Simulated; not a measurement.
## C3H5BO, SMILES CB1C=CO1: a single point from an input written key by key, step by step

With the program through its Python package.

Typed at the interpreter:
```pycon
>>> import dft as az
>>> deck = {
...     "crystal": {
...         "periodic": [False, False, False],
...         "atoms": [
...             {"symbol": "C", "position_ang": [-1.5933, -0.4613, -0.2218]},
...             {"symbol": "B", "position_ang": [-0.1175, 0.0021, -0.2373]},
...             {"symbol": "C", "position_ang": [1.0329, -0.0987, 0.69]},
...             {"symbol": "C", "position_ang": [1.8759, 0.6929, -0.1166]},
...             {"symbol": "O", "position_ang": [0.74, 0.8682, -1.0424]},
...             {"symbol": "H", "position_ang": [-2.235, 0.3656, 0.3054]},
...             {"symbol": "H", "position_ang": [-1.9782, -0.494, -1.2748]},
...             {"symbol": "H", "position_ang": [-1.7162, -1.3798, 0.2663]},
...             {"symbol": "H", "position_ang": [1.2506, -0.5886, 1.6848]},
...             {"symbol": "H", "position_ang": [2.824, 1.0425, -0.0507]},
...         ],
...     },
...     "basis": {"gaussian": {"orbitals": "def2-SVP"}},
...     "hamiltonian": {"xc": "pbe0"},
... }
>>> session = az.Session.from_dict(deck)
>>> summary = session.plan(threads=1).execute().report
>>> print("reference energy %16.6f eV" % summary["reference_energy_ev"])
reference energy     -5902.311472 eV
>>> print("total energy     %16.6f eV" % summary["free_energy_ev"])
total energy         -5902.311472 eV
>>> print("occupied orbitals outside the frozen core (up, down):", summary["n_occupied"], " frozen:", summary["n_frozen"], " virtual:", summary["n_virtual"])
occupied orbitals outside the frozen core (up, down): [18, 18]  frozen: 0  virtual: [77, 77]
>>> symbols = ["C", "B", "C", "C", "O", "H", "H", "H", "H", "H"]
```

Caveats:
- Total energies depend on the basis set; only differences at equal settings carry meaning.
- The geometry is a force-field or estimated start, not a minimum of this method, and the basis set is short of its limit.
- It ran for 2.3 s on 1 thread of Arm Neoverse V1 (shared host), peak memory 0.2 GiB.
